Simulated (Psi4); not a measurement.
**U-revPBE/def2-SVP (core potential) run of InSiH3ClO (SMILES [SiH3][O][In][Cl])**

What is the vertical doublet–quartet gap of InSiH3ClO at U-revPBE/def2-SVP (core potential)? Input form: an ASE script.

The calculation is run with Psi4 1.11.

### Step 1. The molecule

The species is InSiH3ClO (7 atoms), meant as a doublet with charge 0. As SMILES, `[SiH3][O][In][Cl]`. Geometry: relaxed at PBE0-D4/def2-TZVP. This is one conformer, not always the lowest.

Bond lengths: Si1–O2 1.634 Å, O2–In3 1.993 Å, In3–Cl4 2.351 Å, Si1–H5 1.491 Å, Si1–H6 1.486 Å, Si1–H7 1.491 Å. Angles: Si1–O2–In3 137.3°, O2–In3–Cl4 115.6°, O2–Si1–H5 111.6°, O2–Si1–H6 108.5°, O2–Si1–H7 111.6°, H5–Si1–H6 108.8°, H5–Si1–H7 107.5°, H6–Si1–H7 108.8°.

### Step 2. Energy and forces at U-revPBE/def2-SVP (core potential)

Contents of clh3inosi.xyz:

```xyz
7
ClH3InOSi
Si     0.016600     1.144600     0.460800
O      0.203700    -0.441600     0.114500
In    -0.437600    -1.723300    -1.270600
Cl     0.330700    -3.933200    -1.041200
H      0.496200     2.009500    -0.655300
H      0.803700     1.457800     1.681900
H     -1.413400     1.486100     0.709900
```

Contents of run_ase.py:

```python
import numpy as np
from ase.calculators.psi4 import Psi4
from ase.io import read

mol = read('clh3inosi.xyz')
calc = Psi4(atoms=mol, method='revpbe', basis='def2-SVP', memory='2200MB', num_threads=1, charge=0, multiplicity=2, label='psi4-calc', reference='uks')
calc.psi4.set_options({'puream': True, 'e_convergence': 1e-09, 'd_convergence': 1e-08, 'scf_type': 'pk', 'dft_radial_points': 99, 'dft_spherical_points': 590, 'maxiter': 100})
mol.calc = calc

forces = mol.get_forces()
print(f'energy: {mol.get_potential_energy():.6f} eV')
print('forces / eV A^-1')
print(np.round(forces, 5))
```

On the command line:

```sh
python run_ase.py
```

psi4-calc.dat:

```text
[...]
    !!!  WARNING: ECP capability is in beta. Please check occupations closely.  !!!
[...]
  Running in c1 symmetry.
[...]
  Nuclear repulsion =  283.742748487817153
[...]
  Multiplicity = 2
[...]
  Nalpha       = 32
  Nbeta        = 31
[...]
    Number of basis functions: 91
[...]
   @UKS iter   1: -1016.15364707033814   -8.00336e-01   9.69498e-03 ADIIS/DIIS
[...]
   @UKS iter  13: -1016.50681307218269   -2.60343e-11   9.99348e-09 DIIS
[...]
   @S^2 Observed:                7.521691586E-01
[...]
    Orbital Energies [Eh]
    ---------------------
    Alpha Occupied:
       1A   -100.640917     2A    -65.430752     3A    -18.769885
       4A     -9.163109     5A     -6.986783     6A     -6.978785
       7A     -6.978346     8A     -5.072787     9A     -4.511309
      10A     -3.483365    11A     -3.480845    12A     -3.480797
      13A     -2.956411    14A     -2.951698    15A     -2.948765
      16A     -0.873358    17A     -0.750316    18A     -0.718913
      19A     -0.717617    20A     -0.716990    21A     -0.711203
      22A     -0.689892    23A     -0.478583    24A     -0.399990
      25A     -0.340997    26A     -0.331184    27A     -0.331003
      28A     -0.277816    29A     -0.276608    30A     -0.271685
      31A     -0.257587    32A     -0.212736
[...]
  @UKS Final Energy: -1016.50681307218269
   => Energetics <=
    Nuclear Repulsion Energy =            283.7427484878171526
    One-Electron Energy =               -2042.7794825000469245
    Two-Electron Energy =                 818.0618997368069358
    DFT Exchange-Correlation Energy =     -75.5319787967598160
    Empirical Dispersion Energy =           0.0000000000000000
    VV10 Nonlocal Energy =                  0.0000000000000000
    Total Energy =                      -1016.5068130721826947
  UHF NO Occupations:
  HONO-2 :   30  A 1.9998220
  HONO-1 :   31  A 1.9993573
[...]
 Multipole Moments:
 ------------------------------------------------------------------------------------
     Multipole            Electronic (a.u.)      Nuclear  (a.u.)        Total (a.u.)
 ------------------------------------------------------------------------------------
 L = 1.  Multiply by 2.5417464519 to convert [e a0] to [Debye]
 Dipole X            :        -18.3012291           17.7941357           -0.5070934
 Dipole Y            :        -22.6301009           23.0309262            0.4008252
 Dipole Z            :        -34.2323210           33.6771639           -0.5551571
 Magnitude           :                                                    0.8520586
[...]
  -Total Gradient:
     Atom            X                  Y                   Z
    ------   -----------------  -----------------  -----------------
       1        0.003127346279    -0.020445056255    -0.003434870767
       2       -0.010743688330     0.014456309305    -0.009451031805
       3        0.012564475518     0.000056385230     0.017573030909
       4       -0.005422225849     0.015490104892    -0.001658436869
       5       -0.002383292704    -0.005085877601     0.004644662918
       6       -0.003767593743    -0.001827956129    -0.005968695353
       7        0.006587133785    -0.002641854894    -0.001756665348
[...]
```

Standard output:

```text
energy: -27660.559287 eV
forces / eV A^-1
[[-0.16081  1.05133  0.17663]
 [ 0.55246 -0.74337  0.48599]
 [-0.64609 -0.0029  -0.90364]
 [ 0.27882 -0.79653  0.08528]
 [ 0.12255  0.26153 -0.23884]
 [ 0.19374  0.094    0.30692]
 [-0.33872  0.13585  0.09033]]
```

Run time: 20 s. Hardware: 1 thread of Intel Xeon 6975P-C (Granite Rapids), shared host; peak memory 1.1 GiB.

### Step 3. The quartet at the same level

clh3inosi.xyz is that of step 2.

Contents of run.py:

```python
import numpy as np
from ase.calculators.psi4 import Psi4
from ase.io import read

atoms = read('clh3inosi.xyz')
calc = Psi4(atoms=atoms, method='revpbe', basis='def2-SVP', memory='2200MB', num_threads=1, charge=0, multiplicity=4, label='calc', reference='uks')
calc.psi4.set_options({'puream': True, 'e_convergence': 1e-09, 'd_convergence': 1e-08, 'scf_type': 'pk', 'dft_radial_points': 99, 'dft_spherical_points': 590, 'maxiter': 100})
atoms.calc = calc

forces = atoms.get_forces()
print(f'energy: {atoms.get_potential_energy():.6f} eV')
print('forces / eV A^-1')
print(np.round(forces, 5))
```

On the command line:

```sh
python run.py
```

calc.dat, shortened:

```text
[...]
    !!!  WARNING: ECP capability is in beta. Please check occupations closely.  !!!
[...]
  Running in c1 symmetry.
[...]
  Nuclear repulsion =  283.742748487817153
[...]
  Multiplicity = 4
[...]
  Nalpha       = 33
  Nbeta        = 30
[...]
    Number of basis functions: 91
[...]
   @UKS iter   1: -1015.84226902156752   -4.88958e-01   1.02461e-02 ADIIS/DIIS
[...]
   @UKS iter  25: -1016.32656079754167   -1.47793e-12   3.92324e-09 DIIS
[...]
   @S^2 Observed:                3.753830561E+00
[...]
  @UKS Final Energy: -1016.32656079754167
   => Energetics <=
    Nuclear Repulsion Energy =            283.7427484878171526
    One-Electron Energy =               -2041.6357256009073353
    Two-Electron Energy =                 817.0187518507071900
    DFT Exchange-Correlation Energy =     -75.4523355351586531
    Empirical Dispersion Energy =           0.0000000000000000
    VV10 Nonlocal Energy =                  0.0000000000000000
    Total Energy =                      -1016.3265607975416742
  UHF NO Occupations:
  HONO-2 :   31  A 1.0000000
  HONO-1 :   32  A 1.0000000
[...]
 Multipole Moments:
 ------------------------------------------------------------------------------------
     Multipole            Electronic (a.u.)      Nuclear  (a.u.)        Total (a.u.)
 ------------------------------------------------------------------------------------
 L = 1.  Multiply by 2.5417464519 to convert [e a0] to [Debye]
 Dipole X            :        -17.8170080           17.7941357           -0.0228723
 Dipole Y            :        -21.9035590           23.0309262            1.1273671
 Dipole Z            :        -33.2782230           33.6771639            0.3989409
 Magnitude           :                                                    1.1960910
[...]
  -Total Gradient:
     Atom            X                  Y                   Z
    ------   -----------------  -----------------  -----------------
       1       -0.007784601362    -0.017681458090    -0.017684132067
       2       -0.019179201165    -0.013003148887    -0.031705981647
       3        0.034445310177    -0.000495702562     0.047927883692
       4       -0.014494060910     0.038816043555    -0.005425710687
       5       -0.000888652782    -0.003886513031     0.009498702403
       6       -0.002285897782    -0.002869667364    -0.004281282741
       7        0.010150241518    -0.000875512134     0.001620660459
[...]
```

Standard output:

```text
energy: -27655.654373 eV
forces / eV A^-1
[[ 0.4003   0.90922  0.90935]
 [ 0.98623  0.66865  1.63039]
 [-1.77125  0.02549 -2.46455]
 [ 0.74531 -1.996    0.279  ]
 [ 0.0457   0.19985 -0.48844]
 [ 0.11755  0.14756  0.22015]
 [-0.52195  0.04502 -0.08334]]
```

Run time: 31 s. Hardware: 1 thread of Intel Xeon 6975P-C (Granite Rapids), shared host; peak memory 1.1 GiB.

### Step 4. Results

At U-revPBE/def2-SVP (core potential):

| quantity | value |
| --- | --- |
| doublet: total energy | -1016.50681 Eh |
| doublet: dipole moment | 2.17 D |
| doublet: HOMO energy (highest over α and β) | -5.79 eV |
| doublet: LUMO energy (lowest over α and β) | -4.92 eV |
| doublet: ⟨S²⟩ | 0.752 |
| doublet: largest force on an atom | 1.111 eV/Å |
| quartet: total energy | -1016.32656 Eh |
| quartet: dipole moment | 3.04 D |
| quartet: HOMO energy (highest over α and β) | -2.38 eV |
| quartet: ⟨S²⟩ | 3.754 |
| quartet: largest force on an atom | 3.035 eV/Å |
| vertical energy of the quartet above the doublet | 4.905 eV |

In words: At this shape the quartet lies 4.90 eV (473 kJ/mol) above the doublet. The largest force (doublet) is 1.11 eV/Å: the shape isn't a stationary point for this species at this level.
